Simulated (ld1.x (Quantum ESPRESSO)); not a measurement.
# Ruthenium: generating and testing an ultrasoft potential, part 2 of 2

Task: generate the file, and judge it by its errors in other configurations, its logarithmic derivatives, its ghosts and its cutoff.

ld1.x (Quantum ESPRESSO) 7.5; PBE, scalar-relativistic. The steps go on from the part before.

## (3) Transferability test

Ru.test.in

```
 &input
   title='Ru', zed=44., rel=1, dft='PBE', iswitch=2,
   config='[Kr] 4d7 4f-2 5s1 5p0'
 /
 &test
   file_pseudo='Ru.UPF', nconf=8,
   configts(1)='4s2 4p6 4d7 5s1 5p0',
   configts(2)='4s2 4p6 4d7 5s0 5p0',
   configts(3)='4s2 4p6 4d6 5s0 5p0',
   configts(4)='4s2 4p6 4d5 5s0 5p0',
   configts(5)='4s2 4p6 4d7.5 5s0.5 5p0',
   configts(6)='4s2 4p6 4d7 5s0 5p1',
   configts(7)='4s2 4p6 4d4 5s0 5p0',
   configts(8)='4s1 4p6 4d7 5s1 5p0'
 /
```

The run is started by

```
ld1.x < Ru.test.in > Ru.test.out
```

Ru.test.out, the pseudopotential blocks:

```text
     ---------------------- Testing the pseudopotential ----------------------

     Ru
     scalar relativistic calculation

     atomic number is 44.00   valence charge is 16.00
     dft =PBE   lsd =0 sic =0 latt =0  beta=0.20 tr2=1.0E-14
     mesh =1233 r(mesh) = 101.06970 xmin = -7.00 dx = 0.01250

     n l     nl             e AE (Ry)        e PS (Ry)    De AE-PS (Ry)
     1 0     4S   1( 2.00)       -5.61314       -5.61310       -0.00003
     2 1     4P   1( 6.00)       -3.41149       -3.41147       -0.00002
     3 2     4D   1( 7.00)       -0.38235       -0.38233       -0.00001
     2 0     5S   1( 1.00)       -0.31159       -0.31158       -0.00001
     3 1     5P   1( 0.00)       -0.06706       -0.06706       -0.00000

     eps = 5.3E-15  iter =  6

     Etot =   -9061.510603 Ry,   -4530.755302 Ha, -123288.132501 eV
     Etotps =  -208.192161 Ry,    -104.096081 Ha,   -2832.598659 eV

     Ekin =      61.558662 Ry,      30.779331 Ha,     837.548262 eV
     Encl =    -424.199198 Ry,    -212.099599 Ha,   -5771.524115 eV
     Ehrt =     160.425213 Ry,      80.212607 Ha,    2182.696221 eV
     Ecxc =     -40.845597 Ry,     -20.422799 Ha,    -555.732661 eV
     (Ecc =     -18.399162 Ry,      -9.199581 Ha,    -250.333350 eV)
     Epseu=      34.868759 Ry,      17.434380 Ha,     474.413635 eV

     ---------------------- End of pseudopotential test ----------------------

     ---------------------- Testing the pseudopotential ----------------------

     Ru
     scalar relativistic calculation

     atomic number is 44.00   valence charge is 16.00
     dft =PBE   lsd =0 sic =0 latt =0  beta=0.20 tr2=1.0E-14
     mesh =1233 r(mesh) = 101.06970 xmin = -7.00 dx = 0.01250

     n l     nl             e AE (Ry)        e PS (Ry)    De AE-PS (Ry)
     1 0     4S   1( 2.00)       -6.15718       -6.15879        0.00161
     2 1     4P   1( 6.00)       -3.95809       -3.95923        0.00114
     3 2     4D   1( 7.00)       -0.92189       -0.92225        0.00036
     2 0     5S   1( 0.00)       -0.77142       -0.77127       -0.00015
     3 1     5P   1( 0.00)       -0.44984       -0.44982       -0.00002

     eps = 8.9E-15  iter = 10

     Etot =   -9060.974636 Ry,   -4530.487318 Ha, -123280.840289 eV
     Etotps =  -207.656175 Ry,    -103.828087 Ha,   -2825.306191 eV
     dEtot_ae =       0.535968 Ry
     dEtot_ps =       0.535987 Ry,   Delta E=      -0.000019 Ry

     Ekin =      60.980964 Ry,      30.490482 Ha,     829.688285 eV
     Encl =    -415.499356 Ry,    -207.749678 Ha,   -5653.156733 eV
     Ehrt =     151.957587 Ry,      75.978793 Ha,    2067.488295 eV
     Ecxc =     -40.546087 Ry,     -20.273044 Ha,    -551.657617 eV
     (Ecc =     -18.399162 Ry,      -9.199581 Ha,    -250.333350 eV)
     Epseu=      35.450717 Ry,      17.725359 Ha,     482.331578 eV

     ---------------------- End of pseudopotential test ----------------------

     ---------------------- Testing the pseudopotential ----------------------

     Ru
     scalar relativistic calculation

     atomic number is 44.00   valence charge is 16.00
     dft =PBE   lsd =0 sic =0 latt =0  beta=0.20 tr2=1.0E-14
     mesh =1233 r(mesh) = 101.06970 xmin = -7.00 dx = 0.01250

     n l     nl             e AE (Ry)        e PS (Ry)    De AE-PS (Ry)
     1 0     4S   1( 2.00)       -7.09306       -7.08818       -0.00488
     2 1     4P   1( 6.00)       -4.88131       -4.87748       -0.00383
     3 2     4D   1( 6.00)       -1.77401       -1.77225       -0.00175
     2 0     5S   1( 0.00)       -1.40128       -1.40134        0.00006
     3 1     5P   1( 0.00)       -0.98924       -0.99115        0.00192

     eps = 7.9E-15  iter = 10

     Etot =   -9059.637961 Ry,   -4529.818980 Ha, -123262.653900 eV
     Etotps =  -206.319855 Ry,    -103.159928 Ha,   -2807.124636 eV
     dEtot_ae =       1.872643 Ry
     dEtot_ps =       1.872306 Ry,   Delta E=       0.000336 Ry

     Ekin =      60.316507 Ry,      30.158253 Ha,     820.647878 eV
     Encl =    -400.516437 Ry,    -200.258219 Ha,   -5449.303739 eV
     Ehrt =     138.814485 Ry,      69.407242 Ha,    1888.667283 eV
     Ecxc =     -39.746041 Ry,     -19.873020 Ha,    -540.772432 eV
     (Ecc =     -18.399162 Ry,      -9.199581 Ha,    -250.333350 eV)
     Epseu=      34.811631 Ry,      17.405816 Ha,     473.636374 eV

     ---------------------- End of pseudopotential test ----------------------

     ---------------------- Testing the pseudopotential ----------------------

     Ru
     scalar relativistic calculation

     atomic number is 44.00   valence charge is 16.00
     dft =PBE   lsd =0 sic =0 latt =0  beta=0.20 tr2=1.0E-14
     mesh =1233 r(mesh) = 101.06970 xmin = -7.00 dx = 0.01250

     n l     nl             e AE (Ry)        e PS (Ry)    De AE-PS (Ry)
     1 0     4S   1( 2.00)       -8.16389       -8.14543       -0.01847  !
     2 1     4P   1( 6.00)       -5.93311       -5.91867       -0.01443  !
     3 2     4D   1( 5.00)       -2.74533       -2.73686       -0.00847  !
     2 0     5S   1( 0.00)       -2.11289       -2.11188       -0.00102
     3 1     5P   1( 0.00)       -1.61922       -1.62802        0.00880  !

     eps = 7.4E-15  iter = 11

     Etot =   -9057.387242 Ry,   -4528.693621 Ha, -123232.031306 eV
     Etotps =  -204.073647 Ry,    -102.036823 Ha,   -2776.563412 eV
     dEtot_ae =       4.123362 Ry
     dEtot_ps =       4.118515 Ry,   Delta E=       0.004847 Ry

     Ekin =      59.726626 Ry,      29.863313 Ha,     812.622145 eV
     Encl =    -383.296832 Ry,    -191.648416 Ha,   -5215.019076 eV
     Ehrt =     124.841101 Ry,      62.420550 Ha,    1698.549707 eV
     Ecxc =     -38.787488 Ry,     -19.393744 Ha,    -527.730660 eV
     (Ecc =     -18.399162 Ry,      -9.199581 Ha,    -250.333350 eV)
     Epseu=      33.442947 Ry,      16.721473 Ha,     455.014472 eV

     ---------------------- End of pseudopotential test ----------------------

     ---------------------- Testing the pseudopotential ----------------------

     Ru
     scalar relativistic calculation

     atomic number is 44.00   valence charge is 16.00
     dft =PBE   lsd =0 sic =0 latt =0  beta=0.20 tr2=1.0E-14
     mesh =1233 r(mesh) = 101.06970 xmin = -7.00 dx = 0.01250

     n l     nl             e AE (Ry)        e PS (Ry)    De AE-PS (Ry)
     1 0     4S   1( 2.00)       -5.50515       -5.50691        0.00176
     2 1     4P   1( 6.00)       -3.30795       -3.30916        0.00121
     3 2     4D   1( 7.50)       -0.30249       -0.30268        0.00019
     2 0     5S   1( 0.50)       -0.27921       -0.27896       -0.00025
     3 1     5P   1( 0.00)       -0.05202       -0.05193       -0.00008

     eps = 9.1E-15  iter = 14

     Etot =   -9061.533934 Ry,   -4530.766967 Ha, -123288.449923 eV
     Etotps =  -208.215548 Ry,    -104.107774 Ha,   -2832.916845 eV
     dEtot_ae =      -0.023330 Ry
     dEtot_ps =      -0.023386 Ry,   Delta E=       0.000056 Ry

     Ekin =      61.492879 Ry,      30.746440 Ha,     836.653244 eV
     Encl =    -425.909483 Ry,    -212.954742 Ha,   -5794.793725 eV
     Ehrt =     161.906490 Ry,      80.953245 Ha,    2202.850015 eV
     Ecxc =     -40.993981 Ry,     -20.496990 Ha,    -557.751523 eV
     (Ecc =     -18.399162 Ry,      -9.199581 Ha,    -250.333350 eV)
     Epseu=      35.288547 Ry,      17.644274 Ha,     480.125145 eV

     ---------------------- End of pseudopotential test ----------------------

     ---------------------- Testing the pseudopotential ----------------------

     Ru
     scalar relativistic calculation

     atomic number is 44.00   valence charge is 16.00
     dft =PBE   lsd =0 sic =0 latt =0  beta=0.20 tr2=1.0E-14
     mesh =1233 r(mesh) = 101.06970 xmin = -7.00 dx = 0.01250

     n l     nl             e AE (Ry)        e PS (Ry)    De AE-PS (Ry)
     1 0     4S   1( 2.00)       -5.73207       -5.73283        0.00076
     2 1     4P   1( 6.00)       -3.53158       -3.53212        0.00054
     3 2     4D   1( 7.00)       -0.49723       -0.49734        0.00011
     2 0     5S   1( 0.00)       -0.39102       -0.39092       -0.00010
     3 1     5P   1( 1.00)       -0.12647       -0.12643       -0.00004

     eps = 9.6E-15  iter =  9

     Etot =   -9061.256214 Ry,   -4530.628107 Ha, -123284.671360 eV
     Etotps =  -207.937757 Ry,    -103.968878 Ha,   -2829.137304 eV
     dEtot_ae =       0.254389 Ry
     dEtot_ps =       0.254405 Ry,   Delta E=      -0.000016 Ry

     Ekin =      62.217008 Ry,      31.108504 Ha,     846.505513 eV
     Encl =    -422.314213 Ry,    -211.157107 Ha,   -5745.877586 eV
     Ehrt =     158.555983 Ry,      79.277991 Ha,    2157.264047 eV
     Ecxc =     -40.745396 Ry,     -20.372698 Ha,    -554.369358 eV
     (Ecc =     -18.399162 Ry,      -9.199581 Ha,    -250.333350 eV)
     Epseu=      34.348862 Ry,      17.174431 Ha,     467.340080 eV

     ---------------------- End of pseudopotential test ----------------------

     ---------------------- Testing the pseudopotential ----------------------

     Ru
     scalar relativistic calculation

     atomic number is 44.00   valence charge is 16.00
     dft =PBE   lsd =0 sic =0 latt =0  beta=0.20 tr2=1.0E-14
     mesh =1233 r(mesh) = 101.06970 xmin = -7.00 dx = 0.01250

     n l     nl             e AE (Ry)        e PS (Ry)    De AE-PS (Ry)
     1 0     4S   1( 2.00)       -9.34080       -9.30099       -0.03981  !
     2 1     4P   1( 6.00)       -7.08572       -7.05489       -0.03083  !
     3 2     4D   1( 4.00)       -3.81315       -3.79200       -0.02115  !
     2 0     5S   1( 0.00)       -2.89250       -2.88809       -0.00441
     3 1     5P   1( 0.00)       -2.32348       -2.34984        0.02636  !

     eps = 5.3E-15  iter = 13

     Etot =   -9054.115645 Ry,   -4527.057823 Ha, -123187.518967 eV
     Etotps =  -200.816029 Ry,    -100.408015 Ha,   -2732.241271 eV
     dEtot_ae =       7.394958 Ry
     dEtot_ps =       7.376132 Ry,   Delta E=       0.018826 Ry

     Ekin =      59.487277 Ry,      29.743638 Ha,     809.365632 eV
     Encl =    -364.282702 Ry,    -182.141351 Ha,   -4956.318652 eV
     Ehrt =     110.615511 Ry,      55.307755 Ha,    1505.000692 eV
     Ecxc =     -37.711192 Ry,     -18.855596 Ha,    -513.086910 eV
     (Ecc =     -18.399162 Ry,      -9.199581 Ha,    -250.333350 eV)
     Epseu=      31.075077 Ry,      15.537539 Ha,     422.797966 eV

     ---------------------- End of pseudopotential test ----------------------

     ---------------------- Testing the pseudopotential ----------------------

     Ru
     scalar relativistic calculation

     atomic number is 44.00   valence charge is 16.00
     dft =PBE   lsd =0 sic =0 latt =0  beta=0.20 tr2=1.0E-14
     mesh =1233 r(mesh) = 101.06970 xmin = -7.00 dx = 0.01250

     n l     nl             e AE (Ry)        e PS (Ry)    De AE-PS (Ry)
     1 0     4S   1( 1.00)       -6.58167       -6.56238       -0.01930  !
     2 1     4P   1( 6.00)       -4.35220       -4.33835       -0.01385  !
     3 2     4D   1( 7.00)       -1.21249       -1.20623       -0.00626  !
     2 0     5S   1( 1.00)       -0.87666       -0.87742        0.00076
     3 1     5P   1( 0.00)       -0.51895       -0.52036        0.00141

     eps = 4.8E-15  iter = 13

     Etot =   -9055.433017 Ry,   -4527.716508 Ha, -123205.442725 eV
     Etotps =  -202.121573 Ry,    -101.060787 Ha,   -2750.004098 eV
     dEtot_ae =       6.077586 Ry
     dEtot_ps =       6.070588 Ry,   Delta E=       0.006998 Ry

     Ekin =      67.075501 Ry,      33.537751 Ha,     912.608688 eV
     Encl =    -407.727270 Ry,    -203.863635 Ha,   -5547.412117 eV
     Ehrt =     146.830859 Ry,      73.415429 Ha,    1997.735604 eV
     Ecxc =     -39.907966 Ry,     -19.953983 Ha,    -542.975541 eV
     (Ecc =     -18.399162 Ry,      -9.199581 Ha,    -250.333350 eV)
     Epseu=      31.607303 Ry,      15.803652 Ha,     430.039269 eV

     ---------------------- End of pseudopotential test ----------------------
```

Excitation and ionisation energies from 4s2 4p6 4d7 5s1 5p0, with the error of the potential.

| valence configuration | charge | ΔE all-electron (eV) | error AE − PS (meV) |
| --- | --- | --- | --- |
| 4s2 4p6 4d7 5s0 5p0 | +1 | 7.292 | -0.3 |
| 4s2 4p6 4d6 5s0 5p0 | +2 | 25.479 | +4.6 |
| 4s2 4p6 4d5 5s0 5p0 | +3 | 56.101 | +66 |
| 4s2 4p6 4d7.5 5s0.5 5p0 | 0 | -0.317 | +0.8 |
| 4s2 4p6 4d7 5s0 5p1 | 0 | 3.461 | -0.2 |
| 4s2 4p6 4d4 5s0 5p0 | +4 | 100.614 | +256 |
| 4s1 4p6 4d7 5s1 5p0 | +1 | 82.690 | +95 |

## (4) Scattering by logarithmic derivatives

Taken from the files of the generation run. The phase is arctan(r·u′/u) with u = r·R, unwrapped, with energies in Ry. A pole is an energy at which the radial function vanishes at the test radius. The pseudo phase is shifted by a multiple of π to meet the all-electron one at the reference energy. Levels narrower than the energy grid can be missing from the poles. Left out: s, p, where the overlap operator is not positive , so their phases aren't trusted. The last column is the largest difference on the grid between −1 and +1 Ry.

```tsv
channel	radius (bohr)	reference (Ry)	poles AE	poles PS	window around the reference with phases within 0.05 rad (Ry)	largest difference near zero (rad)
d	2.14	-0.38	0.54	0.54	the whole range	0.000
f	2.14	-0.10	4.43	4.36	below 5.0	0.000
```

Phases (rad) along the scan:

```tsv
E (Ry)	d AE	d PS	f AE	f PS
-8.00	1.403	1.403	1.419	1.419
-7.52	1.398	1.398	1.415	1.415
-7.04	1.392	1.392	1.410	1.410
-6.56	1.385	1.385	1.405	1.405
-6.08	1.377	1.377	1.400	1.400
-5.60	1.368	1.368	1.395	1.395
-5.12	1.358	1.358	1.388	1.388
-4.64	1.345	1.345	1.381	1.381
-4.16	1.331	1.331	1.374	1.374
-3.68	1.312	1.312	1.365	1.365
-3.20	1.289	1.289	1.355	1.355
-2.72	1.256	1.256	1.343	1.343
-2.24	1.208	1.207	1.329	1.329
-1.76	1.125	1.124	1.312	1.312
-1.28	0.943	0.943	1.292	1.292
-0.80	0.312	0.312	1.266	1.266
-0.32	-1.023	-1.023	1.232	1.232
0.16	-1.445	-1.445	1.185	1.185
0.64	-1.594	-1.594	1.114	1.114
1.12	-1.679	-1.679	0.996	0.996
1.60	-1.745	-1.745	0.763	0.763
2.08	-1.808	-1.809	0.217	0.217
2.56	-1.882	-1.883	-0.657	-0.657
3.04	-1.981	-1.982	-1.156	-1.157
3.52	-2.136	-2.140	-1.376	-1.378
4.00	-2.425	-2.434	-1.496	-1.502
4.48	-2.991	-3.012	-1.578	-1.593
4.96	-3.693	-3.715	-1.644	-1.690
```

## (5) Cutoff and ghost test in a Bessel basis

A separate test, outside the generator: the pseudo-atom's Hamiltonian at the reference potential is diagonalised in spherical Bessel functions j_l(qr) that vanish at 20 bohr, with q² up to the cutoff.

No cutoffs are read. The overlap operator is not positive in s, p (lowest eigenvalue -3.884), so the test is not defined there. The ghost test is not conclusive.

## (6) Results

What follows sums up all 2 parts.

| quantity | value |
| --- | --- |
| cutoffs | not determined |
| bound ghosts | not determined |
| largest test error (AE − PS) | +256 meV, for 4s2 4p6 4d4 5s0 5p0 |
| largest phase difference near zero energy, channels read | 0.000 rad |
| lowest eigenvalue of the overlap (Bessel basis) | -3.884 (s) |
| density cutoff estimated by the generator | 635 Ry |

The overlap operator is not positive definite in s, p, so a plane-wave run would break down once the basis is large enough. By total energies transferability is fair for so large an energy: the largest error is 256 meV on 100.6 eV, for 4s2 4p6 4d4 5s0 5p0. That test lies far up in energy; among those under 40 eV, nearer to bonding, the largest error is 4.6 meV. No cutoffs are read. Ghosts could not be judged. Near zero energy the phases of the channels with partial waves that could be evaluated agree within 0.001 rad. All of this concerns the isolated atom, not yet a solid.

Run time: the calculation behind this needed 2.3 s of wall time on one thread of Arm Neoverse V1. The machine was shared with other jobs.
